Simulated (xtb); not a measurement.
# CH6As2BN (SMILES N#C[B@@H-]([AsH2])[As@@H3+]): GFN2-xTB

What is the vertical singlet–triplet gap of CH6As2BN at GFN2-xTB? 

The results are computed with xtb 6.7.1.

16 further runs of the same task are left out: 16 set aside as unsound or not needed.

### Step 1. The structure to begin with

CH6As2BN: 11 atoms, total charge 0, spin state singlet. SMILES: `N#C[B@@H-]([AsH2])[As@@H3+]`. The shape comes from GFN2-xTB, which is rough for such elements, and wasn't checked as a minimum. This is one conformer, not always the lowest.

Bond lengths: N1–C2 1.151 Å, C2–B3 1.542 Å, B3–As4 2.098 Å, B3–As5 2.081 Å, B3–H6 1.189 Å, As4–H7 1.509 Å, As4–H8 1.527 Å, As5–H9 1.480 Å, As5–H10 1.483 Å, As5–H11 1.492 Å. Some angles: N1–C2–B3 177.5°, C2–B3–As4 112.6°, C2–B3–As5 98.1°, As4–B3–As5 105.4°, C2–B3–H6 114.2°, As4–B3–H6 116.4°, As5–B3–H6 107.9°, B3–As4–H7 94.5°, B3–As4–H8 92.5°, B3–As5–H9 115.6°.

### Step 2. Energy and gradient at GFN2-xTB

Contents of .CHRG:

```
0
```

Contents of .UHF:

```
0
```

Contents of in.coord:

```
$coord angs
    -1.2027700    -1.4199900    -2.2553300  N
    -0.5095500    -0.7896500    -1.5875100  C
     0.3692300     0.0594500    -0.6463700  B
    -0.3545100     2.0141800    -0.4110000  As
    -0.0844300    -0.9145500     1.1361300  As
     1.5375000    -0.0529800    -0.8374300  H
     0.6128000     2.6171400    -1.4002100  H
     0.6429100     2.3219700     0.7034900  H
    -1.5007000    -0.8430700     1.5611400  H
     0.0155800    -2.3895900     1.2526900  H
     0.4739200    -0.6029100     2.4844000  H
$end
```

Launch:

```bash
$ xtb in.coord --grad --parallel 1 | tee run.log
```

Output:

```text
* xtb version 6.7.1
[...]
          :  # basis functions                  38          :
[...]
          :  # electrons                        28          :
[...]
          :  Hamiltonian                  GFN2-xTB          :
[...]
          :  net charge                          0          :
          :  unpaired electrons                  0          :
[...]
   *** convergence criteria satisfied after 14 iterations ***
[...]
         ::                     SUMMARY                     ::
         :::::::::::::::::::::::::::::::::::::::::::::::::::::
         :: total energy             -14.010870655147 Eh    ::
         :: gradient norm              0.000645536749 Eh/a0 ::
         :: HOMO-LUMO gap              4.070020059045 eV    ::
         ::.................................................::
         :: SCC energy               -14.167280521446 Eh    ::
         :: -> isotropic ES            0.032474547478 Eh    ::
         :: -> anisotropic ES          0.003476878610 Eh    ::
         :: -> anisotropic XC          0.015697264920 Eh    ::
         :: -> dispersion             -0.008649653573 Eh    ::
         :: repulsion energy           0.156409866299 Eh    ::
         :: add. restraining           0.000000000000 Eh    ::
         :: total charge               0.000000000000 e     ::
         :::::::::::::::::::::::::::::::::::::::::::::::::::::
[...]
        14        2.0000           -0.3718480             -10.1185 (HOMO)
        15                         -0.2222776              -6.0485 (LUMO)
[...]
     #   Z          covCN         q      C6AA      α(0)
     1   7 N        0.911    -0.262    26.804     7.488
     2   6 C        1.987     0.028    30.340     8.895
     3   5 B        3.706     0.162    19.814     7.201
     4  33 As       3.072     0.073   212.093    26.687
     5  33 As       4.200     0.101   211.274    26.635
     6   1 H        0.932    -0.074     4.733     3.402
     7   1 H        0.971    -0.024     3.497     2.922
     8   1 H        0.969    -0.053     4.144     3.182
     9   1 H        0.973     0.013     2.836     2.631
    10   1 H        0.973     0.018     2.749     2.591
    11   1 H        0.972     0.018     2.755     2.594
[...]
     #   Z sym  total        # sym  WBO       # sym  WBO       # sym  WBO
 ---------------------------------------------------------------------------
     1   7 N    3.024 --     2 C    2.811
     2   6 C    3.891 --     1 N    2.811     3 B    0.934     5 As   0.111
     3   5 B    3.536 --     2 C    0.934     6 H    0.884     4 As   0.873
                             5 As   0.675
     4  33 As   2.939 --     7 H    0.971     8 H    0.951     3 B    0.873
     5  33 As   3.802 --     9 H    0.938    10 H    0.919    11 H    0.909
                             3 B    0.675     2 C    0.111
     6   1 H    0.995 --     3 B    0.884
     7   1 H    0.997 --     4 As   0.971
     8   1 H    0.997 --     4 As   0.951
     9   1 H    1.000 --     5 As   0.938
    10   1 H    0.997 --     5 As   0.919
    11   1 H    1.000 --     5 As   0.909
[...]
molecular dipole:
                 x           y           z       tot (Debye)
 q only:        0.291       0.318       1.275
   full:        0.684      -0.581       2.082       5.763
molecular quadrupole (traceless):
[...]
          | TOTAL ENERGY              -14.010870655147 Eh   |
          | GRADIENT NORM               0.000645536749 Eh/α |
          | HOMO-LUMO GAP               4.070020059045 eV   |
           -------------------------------------------------
[...]
```

Standard error:

```text
normal termination of xtb
```

Run time: 0.051 s. Hardware: 1 thread of Intel Xeon Platinum 8259CL at 2.50GHz (Skylake/Cascade Lake), shared host.

### Step 3. The triplet at the same level

.CHRG is that of step 2.

Contents of .UHF:

```
2
```

Contents of coord:

```
$coord angs
    -1.2027700    -1.4199900    -2.2553300  N
    -0.5095500    -0.7896500    -1.5875100  C
     0.3692300     0.0594500    -0.6463700  B
    -0.3545100     2.0141800    -0.4110000  As
    -0.0844300    -0.9145500     1.1361300  As
     1.5375000    -0.0529800    -0.8374300  H
     0.6128000     2.6171400    -1.4002100  H
     0.6429100     2.3219700     0.7034900  H
    -1.5007000    -0.8430700     1.5611400  H
     0.0155800    -2.3895900     1.2526900  H
     0.4739200    -0.6029100     2.4844000  H
$end
```

Launch:

```bash
$ xtb coord --grad --gfn2 | tee xtb.out
```

Output, cut to the lines that bear on the results:

```text
* xtb version 6.7.1
[...]
          :  # basis functions                  38          :
[...]
          :  # electrons                        28          :
[...]
          :  Hamiltonian                  GFN2-xTB          :
[...]
          :  net charge                          0          :
          :  unpaired electrons                  2          :
[...]
   *** convergence criteria satisfied after 25 iterations ***
[...]
         ::                     SUMMARY                     ::
         :::::::::::::::::::::::::::::::::::::::::::::::::::::
         :: total energy             -13.841480535881 Eh    ::
         :: gradient norm              0.148039787319 Eh/a0 ::
         :: HOMO-LUMO gap              0.317982541544 eV    ::
         ::.................................................::
         :: SCC energy               -13.997890402180 Eh    ::
         :: -> isotropic ES            0.034468851153 Eh    ::
         :: -> anisotropic ES          0.002779353962 Eh    ::
         :: -> anisotropic XC          0.008767251647 Eh    ::
         :: -> dispersion             -0.008607141722 Eh    ::
         :: repulsion energy           0.156409866299 Eh    ::
         :: add. restraining           0.000000000000 Eh    ::
         :: total charge               0.000000000000 e     ::
         :::::::::::::::::::::::::::::::::::::::::::::::::::::
[...]
        15        0.9979           -0.2123295              -5.7778 (HOMO)
        16        0.0021           -0.2006439              -5.4598 (LUMO)
[...]
molecular dipole:
                 x           y           z       tot (Debye)
 q only:        0.366       0.847       1.045
   full:        0.368       0.617       1.397       3.994
molecular quadrupole (traceless):
[...]
          | TOTAL ENERGY              -13.841480535881 Eh   |
          | GRADIENT NORM               0.148039787319 Eh/α |
          | HOMO-LUMO GAP               0.317982541544 eV   |
           -------------------------------------------------
[...]
```

Standard error:

```text
normal termination of xtb
```

Wall time 0.055 s (1 thread of Intel Xeon Platinum 8259CL at 2.50GHz (Skylake/Cascade Lake), shared host).

### Step 4. Outcome

Level: GFN2-xTB.

| quantity | value |
| --- | --- |
| singlet: total energy | -14.01087 Eh |
| singlet: dipole moment | 5.76 D |
| singlet: HOMO energy | -10.12 eV |
| singlet: LUMO energy | -6.05 eV |
| singlet: HOMO–LUMO gap | 4.07 eV |
| singlet: dispersion energy | -22.71 kJ/mol |
| singlet: largest force on an atom | 0.018 eV/Å |
| singlet: mean polarisability (D4 model) | 94.2 bohr³ |
| triplet: total energy | -13.84148 Eh |
| triplet: dipole moment | 3.99 D |
| triplet: HOMO energy (partly filled) | -5.78 eV |
| triplet: LUMO energy | -5.46 eV |
| triplet: dispersion energy | -22.60 kJ/mol |
| triplet: largest force on an atom | 5.129 eV/Å |
| triplet: mean polarisability (D4 model) | 94.1 bohr³ |
| vertical energy of the triplet above the singlet | 4.609 eV |

The method runs without spin polarisation, so open shells lack the exchange term that lowers high spin: such gaps come out too high and can have the wrong sign. At this shape the triplet lies 4.61 eV (445 kJ/mol) above the singlet. Mulliken charges (singlet) run from -0.26 on N1 to +0.16 on B3. Mulliken charges (triplet) run from -0.26 on N1 to +0.20 on B3.
